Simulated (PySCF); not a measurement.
# C4AuN4−: ligand-field states

What do calculations give for the ligand-field states of C4AuN4−?

Programs: PySCF 2.14.0, with routines of our own; each step states its level. All values are computed. Atoms count from 0.

## (1) The starting structure

9 atoms, charge -1, states of the metal's open shell are computed; geometry from: model start, shaken.

## (2) Relaxing the molecule at PBE0-D3(BJ)/def2-SVP

Job settings and geometry (Å):

```
{"job": {"xc": "PBE0", "basis": "def2-SVP", "d3": "d3bj", "grid": 1, "maxiter": 45, "kind": "geom"}, "charge": -1, "metal": "Au", "open_shell": "d8"}
Au     0.000020     0.004480    -0.004110
C      2.116640    -0.006820    -0.014870
N      3.295900     0.020100    -0.007380
C     -2.139310     0.007350     0.005350
N     -3.293420    -0.013960    -0.000440
C      0.010430     2.109840    -0.006860
N     -0.028520     3.275660    -0.027630
C     -0.003530    -2.149010     0.004070
N      0.002350    -3.297800    -0.037750
```

Run with:

```sh
OMP_NUM_THREADS=1 python lf_run.py task.json out
```

This one command runs all jobs of the session in turn.

Output:

```text
step   0  E = -506.46096580  max force = 0.069087
step   1  E = -506.47998294  max force = 0.009547
step   2  E = -506.48031998  max force = 0.003701
step   3  E = -506.48039954  max force = 0.000850
step   4  E = -506.48041259  max force = 0.000957
step   5  E = -506.48043189  max force = 0.000486
step   6  E = -506.48043482  max force = 0.000201
optimisation converged
```

Wall time 60 s (1 thread of Intel Xeon 6975P-C, shared host); peak memory 0.55 GiB.

Step by step:

```tsv
step	energy from step 0 (eV)	largest force component (eV/Å)
0	0.0000	3.5526
1	-0.5175	0.4909
2	-0.5267	0.1903
3	-0.5288	0.0437
4	-0.5292	0.0492
5	-0.5297	0.0250
6	-0.5298	0.0103
```

Close pairs (by a distance rule), those that changed most:

```tsv
bond	before (Å)	after (Å)	change (Å)
Au0–C7	2.154	2.010	-0.144
Au0–C3	2.139	2.009	-0.130
Au0–C1	2.117	2.009	-0.108
Au0–C5	2.105	2.010	-0.096
C1–N2	1.180	1.161	-0.018
C7–N8	1.150	1.161	+0.012
C3–N4	1.154	1.161	+0.007
C5–N6	1.167	1.161	-0.006
```

The next job starts from the end point, and lists it.

```tsv
at the end point	value
point group (found at 0.08 Å tolerance)	D4h
rotational constants (GHz, main isotopes)	1.336, 1.335, 0.668
```

## (3) Ligand-field states: state-averaged CASSCF in dichloromethane

Job settings and geometry (Å):

```
{"job": {"kind": "lf", "basis": {"metal": "x2c-TZVPall", "ligand": "x2c-SVPall"}, "nevpt": true, "solvent": "dichloromethane"}, "charge": -1, "metal": "Au", "open_shell": "d8"}
Au     0.000000     0.000000     0.000000
C      2.009397     0.000000    -0.000000
N      3.170485     0.000000    -0.000000
C     -2.009397    -0.000000     0.000000
N     -3.170485    -0.000000     0.000000
C      0.000000     2.009397     0.000000
N      0.000000     3.170485     0.000000
C     -0.000000    -2.009397    -0.000000
N     -0.000000    -3.170485    -0.000000
```

Level: state-averaged CASSCF of the metal d shell, SC-NEVPT2 on the averaged canonical orbitals, state-interaction spin-orbit coupling.

Output:

```text
basis functions 193, electrons 132, active (8e, 5o)
stage 1: DIIS on the effective Fock matrix, level shift 0.30
cycle   1  E = -19376.9869856448  dE = -1.938e+04  max|g| = 1.901e+00
cycle   2  E = -19379.5178443280  dE = -2.531e+00  max|g| = 1.016e+00
cycle   3  E = -19380.2020703244  dE = -6.842e-01  max|g| = 6.442e-01
cycle   4  E = -19380.4818593452  dE = -2.798e-01  max|g| = 1.972e-01
cycle   5  E = -19380.4938916892  dE = -1.203e-02  max|g| = 5.754e-02
cycle   6  E = -19380.4975649794  dE = -3.673e-03  max|g| = 4.717e-02
cycle   7  E = -19380.4997297648  dE = -2.165e-03  max|g| = 4.436e-02
cycle   8  E = -19380.5010203200  dE = -1.291e-03  max|g| = 1.816e-02
cycle   9  E = -19380.5017544388  dE = -7.341e-04  max|g| = 1.756e-02
cycle  10  E = -19380.5023182114  dE = -5.638e-04  max|g| = 1.069e-02
cycle  11  E = -19380.5027164610  dE = -3.982e-04  max|g| = 5.639e-03
...
cycle 107  E = -19380.8044095827  dE = -1.463e-06  max|g| = 5.049e-04
cycle 108  E = -19380.8044101856  dE = -6.029e-07  max|g| = 3.684e-04
cycle 109  E = -19380.8044104890  dE = -3.034e-07  max|g| = 2.973e-04
cycle 110  E = -19380.8044106060  dE = -1.170e-07  max|g| = 1.664e-04
cycle 111  E = -19380.8044106734  dE = -6.746e-08  max|g| = 1.169e-04
cycle 112  E = -19380.8044107036  dE = -3.014e-08  max|g| = 1.058e-04
cycle 113  E = -19380.8044107224  dE = -1.889e-08  max|g| = 5.021e-05
cycle 114  E = -19380.8044107268  dE = -4.373e-09  max|g| = 5.735e-05
cycle 115  E = -19380.8044107319  dE = -5.050e-09  max|g| = 2.097e-05
cycle 116  E = -19380.8044107325  dE = -6.221e-10  max|g| = 1.396e-05
cycle 117  E = -19380.8044107334  dE = -9.022e-10  max|g| = 6.803e-06
converged average energy = -19380.8044107334

 mult deg   label        CASSCF/cm-1   NEVPT2/cm-1
   1   1   1A1g                0.0           0.0
   3   2   3Eg             50485.0       55768.1
   3   1   3A2g            52831.7       57466.9
   3   1   3B1g            45264.9       58696.1
   1   1   1A2g            56173.5       59962.4
   1   2   1Eg             56372.3       60126.3
   1   1   1B1g            51743.4       63141.4
   3   2   3Eg            109023.4      117689.4
   3   1   3A2g           111534.9      118392.1
   3   1   3B2g           106785.2      120726.5
   1   1   1A1g           117967.2      123441.8
   1   1   1B2g           112129.3      123860.8
   1   2   1Eg            118622.5      123887.4
   3   2   3Eg            115908.1      125888.1
   1   1   1B1g           122018.8      126004.1
   1   1   1B2g           120832.4      126613.3
   1   2   1Eg            122488.9      132788.4
   1   1   1A1g           124209.9      136027.2
   1   1   1A1g           138342.2      142362.9

spin-orbit levels / cm-1
      0.00  x1  1A1g 0.99
  52398.18  x1  3Eg 0.76 3A2g 0.23
  52840.31  x1  3Eg 0.86 1A2g 0.14
  52943.99  x2  3Eg 0.65 3B1g 0.18 3A2g 0.15
  53447.44  x1  3Eg 0.53 3B1g 0.46
  55266.56  x1  3Eg 0.72 1B1g 0.28
  55374.45  x2  1Eg 0.39 3B1g 0.38 3A2g 0.23
  59888.85  x1  3A2g 0.75 3Eg 0.23
  60375.78  x2  3A2g 0.61 3Eg 0.20 1Eg 0.14
  61850.48  x1  1A2g 0.86 3Eg 0.14
  64060.16  x1  3B1g 0.53 3Eg 0.46
  65349.46  x2  1Eg 0.45 3B1g 0.39 3Eg 0.15
  66638.91  x1  1B1g 0.72 3Eg 0.28
 112174.10  x1  3Eg 0.58 3A2g 0.36
 112942.96  x2  3Eg 0.43 3A2g 0.32 3B2g 0.18
 112962.39  x1  3Eg 0.58 3B2g 0.28 1B1g 0.11
 117377.86  x1  1B2g 0.50 3Eg 0.39 3Eg 0.09
 117460.61  x1  3Eg 0.98
 118820.87  x1  3Eg 0.81 3Eg 0.13 1B2g 0.06
 119724.34  x2  3A2g 0.51 3B2g 0.27 3Eg 0.14
 120293.79  x1  3A2g 0.45 1A1g 0.28 3Eg 0.19
 120906.60  x1  1Eg 0.46 3B2g 0.27 3Eg 0.24
 120906.61  x1  1Eg 0.46 3B2g 0.27 3Eg 0.24
 122777.04  x1  3B2g 0.40 3Eg 0.33 1B1g 0.26
 123395.54  x1  3Eg 0.66 1A1g 0.18 1A1g 0.14
 127159.50  x1  3Eg 0.55 3B2g 0.23 3Eg 0.19
 127286.46  x2  3Eg 0.87 3A2g 0.07 1Eg 0.04
 127727.13  x1  1B2g 0.82 1B2g 0.12 3Eg 0.07
 127952.76  x1  1A1g 0.50 3Eg 0.18 3A2g 0.16
 128148.83  x1  3Eg 0.98
```

Run time: 76 s. Hardware: 1 thread of Intel Xeon 6975P-C, shared host; peak memory 0.75 GiB.

Warnings kept with the result: an active orbital is not mainly the metal shell.

An active orbital is only 61 % metal, under the run's own bar for a metal shell, so levels, ζ, ground spin and magnetism of this run may not be those of the metal's shell and are not read here.

## (4) Ligand-field states: state-averaged CASSCF (basis x2c-TZVPall) in dichloromethane

Settings changed since step 3:

```diff
@@ -1,2 +1,2 @@
-{"job": {"kind": "lf", "basis": {"metal": "x2c-TZVPall", "ligand": "x2c-SVPall"}, "nevpt": true, "solvent": "dichloromethane"}, "charge": -1, "metal": "Au", "open_shell": "d8"}
+{"job": {"kind": "lf", "basis": "x2c-TZVPall", "nevpt": true, "solvent": "dichloromethane"}, "charge": -1, "metal": "Au", "open_shell": "d8"}
 Au     0.000000     0.000000     0.000000
```

Method: state-averaged CASSCF of the metal d shell, SC-NEVPT2 on the averaged canonical orbitals, state-interaction spin-orbit coupling.

Output:

```text
basis functions 329, electrons 132, active (8e, 5o)
stage 1: DIIS on the effective Fock matrix, level shift 0.30
cycle   1  E = -19377.5069503277  dE = -1.938e+04  max|g| = 1.969e+00
cycle   2  E = -19379.9791555151  dE = -2.472e+00  max|g| = 1.009e+00
cycle   3  E = -19380.6512316794  dE = -6.721e-01  max|g| = 6.354e-01
cycle   4  E = -19380.9324826137  dE = -2.813e-01  max|g| = 2.001e-01
cycle   5  E = -19380.9451515820  dE = -1.267e-02  max|g| = 6.032e-02
cycle   6  E = -19380.9490185964  dE = -3.867e-03  max|g| = 4.763e-02
cycle   7  E = -19380.9513394282  dE = -2.321e-03  max|g| = 4.381e-02
cycle   8  E = -19380.9526970874  dE = -1.358e-03  max|g| = 2.043e-02
cycle   9  E = -19380.9535205342  dE = -8.234e-04  max|g| = 1.773e-02
cycle  10  E = -19380.9541407656  dE = -6.202e-04  max|g| = 1.105e-02
cycle  11  E = -19380.9545859130  dE = -4.451e-04  max|g| = 5.482e-03
...
cycle  84  E = -19381.2564157285  dE = -1.601e-03  max|g| = 8.098e-03
cycle  85  E = -19381.2566808638  dE = -2.651e-04  max|g| = 4.521e-03
cycle  86  E = -19381.2567463809  dE = -6.552e-05  max|g| = 2.190e-03
cycle  87  E = -19381.2567677540  dE = -2.137e-05  max|g| = 5.955e-04
cycle  88  E = -19381.2567713931  dE = -3.639e-06  max|g| = 4.116e-04
cycle  89  E = -19381.2567724960  dE = -1.103e-06  max|g| = 1.289e-04
cycle  90  E = -19381.2567726045  dE = -1.085e-07  max|g| = 6.130e-05
cycle  91  E = -19381.2567726412  dE = -3.670e-08  max|g| = 3.238e-05
cycle  92  E = -19381.2567726510  dE = -9.761e-09  max|g| = 1.770e-05
cycle  93  E = -19381.2567726550  dE = -4.002e-09  max|g| = 1.443e-05
cycle  94  E = -19381.2567726565  dE = -1.524e-09  max|g| = 9.406e-06
converged average energy = -19381.2567726565

 mult deg   label        CASSCF/cm-1   NEVPT2/cm-1
   1   1   1A1g                0.0           0.0
   3   2   3Eg             49685.7       54073.6
   3   1   3A2g            51826.0       55742.0
   3   1   3B1g            44573.3       57064.8
   1   1   1A2g            55208.5       58252.9
   1   2   1Eg             55630.5       58406.0
   1   1   1B1g            51097.0       61487.1
   3   2   3Eg            107211.1      114131.1
   3   1   3A2g           109855.7      114922.3
   3   1   3B2g           105022.5      117268.9
   1   1   1A1g           115959.7      119895.8
   1   2   1Eg            116744.1      120283.2
   1   1   1B2g           110387.4      120407.4
   1   1   1B1g           120335.9      122296.8
   3   2   3Eg            114242.2      122373.5
   1   1   1B2g           119111.6      123023.8
   1   2   1Eg            120872.3      129150.6
   1   1   1A1g           122625.0      132186.0
   1   1   1A1g           136681.2      138717.7

spin-orbit levels / cm-1
      0.00  x1  1A1g 0.99
  50706.84  x1  3Eg 0.76 3A2g 0.23
  51152.71  x1  3Eg 0.86 1A2g 0.14
  51268.62  x2  3Eg 0.65 3B1g 0.17 3A2g 0.16
  51797.83  x1  3Eg 0.54 3B1g 0.46
  53603.11  x1  3Eg 0.72 1B1g 0.27
  53701.28  x2  1Eg 0.39 3B1g 0.38 3A2g 0.23
  58204.86  x1  3A2g 0.75 3Eg 0.23
  58694.64  x2  3A2g 0.61 3Eg 0.20 1Eg 0.14
  60174.26  x1  1A2g 0.86 3Eg 0.14
  62418.65  x1  3B1g 0.54 3Eg 0.46
  63682.07  x2  1Eg 0.44 3B1g 0.39 3Eg 0.15
  64984.99  x1  1B1g 0.72 3Eg 0.27
 108669.52  x1  3Eg 0.58 3A2g 0.36 1A1g 0.03
 109477.73  x2  3Eg 0.43 3A2g 0.32 3B2g 0.18
 109487.12  x1  3Eg 0.58 3B2g 0.28 1B1g 0.11
 113854.96  x1  1B2g 0.49 3Eg 0.36 3Eg 0.13
 113906.32  x1  3Eg 0.98
 115408.88  x1  3Eg 0.77 3Eg 0.16 1B2g 0.07
 116250.85  x2  3A2g 0.51 3B2g 0.24 3Eg 0.16
 116793.44  x1  3A2g 0.45 1A1g 0.27 3Eg 0.19
 117374.91  x2  1Eg 0.46 3B2g 0.29 3Eg 0.22
 119295.07  x1  3B2g 0.39 3Eg 0.33 1B1g 0.27
 119904.65  x1  3Eg 0.65 1A1g 0.20 1A1g 0.14
 123572.40  x1  3Eg 0.54 3B2g 0.23 3Eg 0.20
 123808.56  x2  3Eg 0.86 3A2g 0.07 1Eg 0.05
 124180.00  x1  1B2g 0.81 1B2g 0.12 3Eg 0.07
 124465.30  x1  1A1g 0.50 3Eg 0.18 3A2g 0.16
 124705.66  x1  3Eg 0.98
 125224.06  x2  1Eg 0.44 3B2g 0.23 3Eg 0.17
```

It took 3.1 min on 1 thread of Intel Xeon 6975P-C, shared host; peak memory 1.3 GiB.

Warnings kept with the result: an active orbital is not mainly the metal shell.

An active orbital is only 56 % metal, under the run's own bar for a metal shell, so levels, ζ, ground spin and magnetism of this run may not be those of the metal's shell and are not read here.

## (5) Ligand-field states: state-averaged CASSCF (avg hs) in dichloromethane

Settings changed since step 4:

```diff
@@ -1,2 +1,2 @@
-{"job": {"kind": "lf", "basis": "x2c-TZVPall", "nevpt": true, "solvent": "dichloromethane"}, "charge": -1, "metal": "Au", "open_shell": "d8"}
+{"job": {"kind": "lf", "basis": {"metal": "x2c-TZVPall", "ligand": "x2c-SVPall"}, "nevpt": true, "solvent": "dichloromethane", "avg": "hs"}, "charge": -1, "metal": "Au", "open_shell": "d8"}
 Au     0.000000     0.000000     0.000000
```

Method: state-averaged CASSCF of the metal d shell, SC-NEVPT2 on the averaged canonical orbitals, state-interaction spin-orbit coupling.

Output:

```text
basis functions 193, electrons 132, active (8e, 5o)
stage 1: DIIS on the effective Fock matrix, level shift 0.30
cycle   1  E = -19376.9981475205  dE = -1.938e+04  max|g| = 1.903e+00
cycle   2  E = -19379.5429684710  dE = -2.545e+00  max|g| = 1.016e+00
cycle   3  E = -19380.2271233116  dE = -6.842e-01  max|g| = 6.381e-01
cycle   4  E = -19380.4989308392  dE = -2.718e-01  max|g| = 2.023e-01
cycle   5  E = -19380.5109035542  dE = -1.197e-02  max|g| = 5.812e-02
cycle   6  E = -19380.5143339428  dE = -3.430e-03  max|g| = 4.595e-02
cycle   7  E = -19380.5163806346  dE = -2.047e-03  max|g| = 4.381e-02
cycle   8  E = -19380.5176824911  dE = -1.302e-03  max|g| = 1.911e-02
cycle   9  E = -19380.5185077316  dE = -8.252e-04  max|g| = 1.940e-02
cycle  10  E = -19380.5192617699  dE = -7.540e-04  max|g| = 1.329e-02
cycle  11  E = -19380.5198953272  dE = -6.336e-04  max|g| = 7.146e-03
...
cycle  84  E = -19380.8185267158  dE = -7.864e-04  max|g| = 4.660e-03
cycle  85  E = -19380.8186297321  dE = -1.030e-04  max|g| = 3.261e-03
cycle  86  E = -19380.8186709484  dE = -4.122e-05  max|g| = 1.251e-03
cycle  87  E = -19380.8186860326  dE = -1.508e-05  max|g| = 8.056e-04
cycle  88  E = -19380.8186892051  dE = -3.172e-06  max|g| = 3.871e-04
cycle  89  E = -19380.8186902756  dE = -1.070e-06  max|g| = 1.481e-04
cycle  90  E = -19380.8186904639  dE = -1.883e-07  max|g| = 1.281e-04
cycle  91  E = -19380.8186905274  dE = -6.354e-08  max|g| = 4.091e-05
cycle  92  E = -19380.8186905457  dE = -1.826e-08  max|g| = 2.520e-05
cycle  93  E = -19380.8186905499  dE = -4.213e-09  max|g| = 1.627e-05
cycle  94  E = -19380.8186905509  dE = -1.051e-09  max|g| = 6.615e-06
converged average energy = -19380.8186905509

 mult deg   label        CASSCF/cm-1   NEVPT2/cm-1
   1   1   1A1g                0.0           0.0
   3   2   3Eg             49600.1       57280.0
   3   1   3A2g            52368.2       58684.5
   3   1   3B1g            44587.3       58936.6
   1   1   1A2g            55868.5       61292.1
   1   2   1Eg             55795.7       61848.1
   1   1   1B1g            51112.0       63473.2
   3   2   3Eg            108132.5      120088.4
   3   1   3A2g           111133.1      121633.0
   3   1   3B2g           106068.8      122046.0
   1   1   1B2g           111751.2      125777.8
   1   1   1A1g           117799.7      126313.5
   1   2   1Eg            118565.0      127120.2
   3   2   3Eg            115688.8      128274.0
   1   1   1B1g           121639.7      129812.5
   1   1   1B2g           121382.4      130245.8
   1   2   1Eg            122692.3      135438.0
   1   1   1A1g           123537.1      138483.0
   1   1   1A1g           138956.7      144620.7

spin-orbit levels / cm-1
      0.00  x1  1A1g 0.99
  53633.71  x1  3Eg 0.75 3A2g 0.25
  53981.86  x1  3Eg 0.60 3B1g 0.27 3A2g 0.13
  53981.90  x1  3Eg 0.60 3B1g 0.27 3A2g 0.13
  54129.36  x1  3Eg 0.85 1A2g 0.15
  54223.29  x1  3B1g 0.53 3Eg 0.47
  56284.11  x1  1Eg 0.36 3B1g 0.35 3A2g 0.27
  56284.15  x1  1Eg 0.36 3B1g 0.35 3A2g 0.27
  56354.69  x1  3Eg 0.66 1B1g 0.33
  61291.32  x1  3A2g 0.73 3Eg 0.24
  61786.65  x1  3A2g 0.59 3Eg 0.23 1Eg 0.12
  61786.66  x1  3A2g 0.59 3Eg 0.23 1Eg 0.12
  63309.88  x1  1A2g 0.85 3Eg 0.15
  65189.19  x1  3Eg 0.53 3B1g 0.47
  66741.31  x1  1Eg 0.51 3B1g 0.33 3Eg 0.15
  66741.33  x1  1Eg 0.51 3B1g 0.33 3Eg 0.15
  67543.80  x1  1B1g 0.66 3Eg 0.33
 114616.12  x1  3Eg 0.61 3A2g 0.33 1A1g 0.03
 114919.51  x1  3Eg 0.55 3B2g 0.33 1B1g 0.09
 115142.90  x2  3Eg 0.44 3A2g 0.25 3B2g 0.24
 119276.10  x1  1B2g 0.51 3Eg 0.38 3Eg 0.08
 119803.48  x1  3Eg 0.97
 121320.93  x1  3Eg 0.82 3Eg 0.13 1B2g 0.05
 122210.34  x1  3A2g 0.52 3B2g 0.39 3Eg 0.05
 122210.36  x1  3A2g 0.52 3B2g 0.39 3Eg 0.05
 123162.37  x1  3A2g 0.46 1A1g 0.26 3Eg 0.17
 123380.98  x2  1Eg 0.39 3Eg 0.36 3B2g 0.15
 125076.90  x1  3B2g 0.41 3Eg 0.34 1B1g 0.22
 125640.21  x1  3Eg 0.64 1A1g 0.19 1A1g 0.15
 129424.58  x1  3Eg 0.55 3Eg 0.23 3B2g 0.21
```

Run time: 60 s. Hardware: 1 thread of Intel Xeon 6975P-C, shared host; peak memory 0.76 GiB.

Warnings kept with the result: an active orbital is not mainly the metal shell.

An active orbital is only 61 % metal, under the run's own bar for a metal shell, so levels, ζ, ground spin and magnetism of this run may not be those of the metal's shell and are not read here.

## (6) Outcome

| quantity | value |
| --- | --- |
| point group | D4h |
| rotational constants (main isotopes) | 1.34, 1.34, 0.67 GHz |

Over 6 steps the energy fell by 0.530 eV; of the close pairs, Au0–C7 changed most, 2.154 to 2.010 Å. Steps 3, 4, 5 are set aside: its active space failed the test for the metal's shell.
